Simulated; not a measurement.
# Lu2ScN3: a trial structure relaxed, part 3 of 4

The task: take a trial cell of Lu2ScN3 to zero force and stress.

DFT PBE, scalar-relativistic, plane waves, PAW. The steps go on from the part before.

## 4. Another rough relaxation

The end of the coarse run is made exact in the group found at a tolerance of 0.06 Å and reduced to its primitive cell.

File input.yaml:

```yaml
crystal:
  lattice:
    - [7.1104221432, 0.0, 0.0]
    - [-3.5552110716, 6.1578062076, 0.0]
    - [0.0, 0.0, 3.4897974551]
  atoms:
    - { symbol: Lu, position: [0.3333333333, 0.6666666667, 0.5] }
    - { symbol: Lu, position: [0.6666666667, 0.3333333333, 0.5] }
    - { symbol: Sc, position: [0.0, 0.0, 0.0] }
    - { symbol: "N", position: [0.5, 0.0, 0.5] }
    - { symbol: "N", position: [0.0, 0.5, 0.5] }
    - { symbol: "N", position: [0.5, 0.5, 0.5] }
basis:
  ecutwfc: 420
kpoints:
  mp_grid: { grid: [3, 3, 6] }
hamiltonian:
  xc: pbe
scf:
  occupations: { method: gaussian, width: 0.1 }
  lower_state_search: "off"
output:
  forces: true
  stress: true
  eigenvalues: true
relax:
  adjacent_minimum: "off"
  f_tol: 0.04
  max_steps: 70
  cell: { stress_tol: 0.4 }
```

The run is started by

```sh
$ dft run input.yaml --threads 1 --pin off --max-ram 2560MiB --backend cpu --events-out ev --progress --plain --runs-dir out
```

The program printed (excerpt; [...] marks lines left out):

```text
[...]
relax step   2: F+E_penalty+E_count = -32748.57350408 eV  Δ(F+E_penalty+E_count) = -1.818e-8 eV  max|allowed force component| = 2.024e-18 eV/Å  Δτ_max = 0.0000 Å  P = -0.244 GPa  Ω = 152.799 Å³  stress off target by 3.44e-1 GPa  SCF on the basis re-selected at this cell (its energy is not [...]
SCF converged after 4 iterations
Free energy (F): -32748.573504 eV
[...]
E sigma→0 (E₀):  -32748.562307 eV
[...]
  cell:  # Å, volume = 152.7994 Å³
    - [7.110422143175409, 0.0, 0.0]
    - [-3.5552110715877046, 6.157806207621297, 0.0]
    - [0.0, 0.0, 3.4897974551]
  atoms:
    - { symbol: Lu, position: [0.33333333333333337, 0.6666666666666669, 0.5] }
    - { symbol: Lu, position: [0.6666666666666666, 0.3333333333333333, 0.5] }
    - { symbol: Sc, position: [0.0, 0.0, 0.0] }
    - { symbol: N, position: [0.5, 0.0, 0.5] }
    - { symbol: N, position: [0.0, 0.5, 0.5] }
    - { symbol: N, position: [0.5, 0.5, 0.5] }
```

It took 15 s on 1 thread of Arm Neoverse V1, shared host; peak memory 0.44 GiB.

## 5. Spin check on a coarse mesh

input.yaml: that of step 4 with these lines changed.

```diff
@@ -8,3 +8,3 @@
     - { symbol: Lu, position: [0.6666666667, 0.3333333333, 0.5] }
-    - { symbol: Sc, position: [0.0, 0.0, 0.0] }
+    - { symbol: Sc, position: [0.0, 0.0, 0.0], spin: 1.0 }
     - { symbol: "N", position: [0.5, 0.0, 0.5] }
@@ -25,6 +25,4 @@
   eigenvalues: true
-relax:
-  adjacent_minimum: "off"
-  f_tol: 0.04
-  max_steps: 70
-  cell: { stress_tol: 0.4 }
+  populations: true
+magnetization:
+  spin_polarized: true
```

The run is started by

```sh
$ dft run input.yaml --threads 1 --pin off --max-ram 2560MiB --backend cpu --events-out ev --progress --plain --runs-dir out
```

The program printed (excerpt; [...] marks lines left out):

```text
[...]
SCF converged after 36 iterations
Magnetization: 0.0001 μB (38.0000 up, 38.0000 down)
Absolute magnetization: 0.0001 μB (∫|ρ↑−ρ↓|, with the PAW one-centre terms)
Spin contamination: 0.0000 ħ² per cell (⟨S²⟩ above its minimum at these occupations)
[...]
        0.000000       0.000000      -0.343602
  P = ⅓ Tr σ = -0.2442 GPa (-2.442 kbar)
--- Band table (eV; the first three rows and the last of 24) ---
[...]
--- Löwdin populations: 6 sites ---
  site symbol       q [e]    m [muB]
     0     Lu     24.4008    -0.0000
     1     Lu     24.4008    -0.0000
     2     Sc     10.1190    -0.0000
     3      N      5.6143     0.0000
     4      N      5.6143     0.0000
     5      N      5.6143     0.0000
  spilling = 0.003112 (of n_electrons = 76.000000)
```

It took 60 s on 1 thread of Arm Neoverse V1, shared host; peak memory 0.49 GiB.

Site by site:

```
atom  Löwdin electrons
 Lu1             24.40
 Lu2             24.40
 Sc3             10.12
  N4              5.61
  N5              5.61
  N6              5.61
```

The Löwdin counts miss 0.24 of the 76 electrons, which the atomic orbitals do not span, so they are no charges.

The same cell is solved with trial moments on Sc. The largest site moment that stays is 0.00 μB and the cell's total 0.00 μB. The workflow keeps spin only above 0.25 μB on a site, so the next run goes without spin.

[end of part 3 of 4]
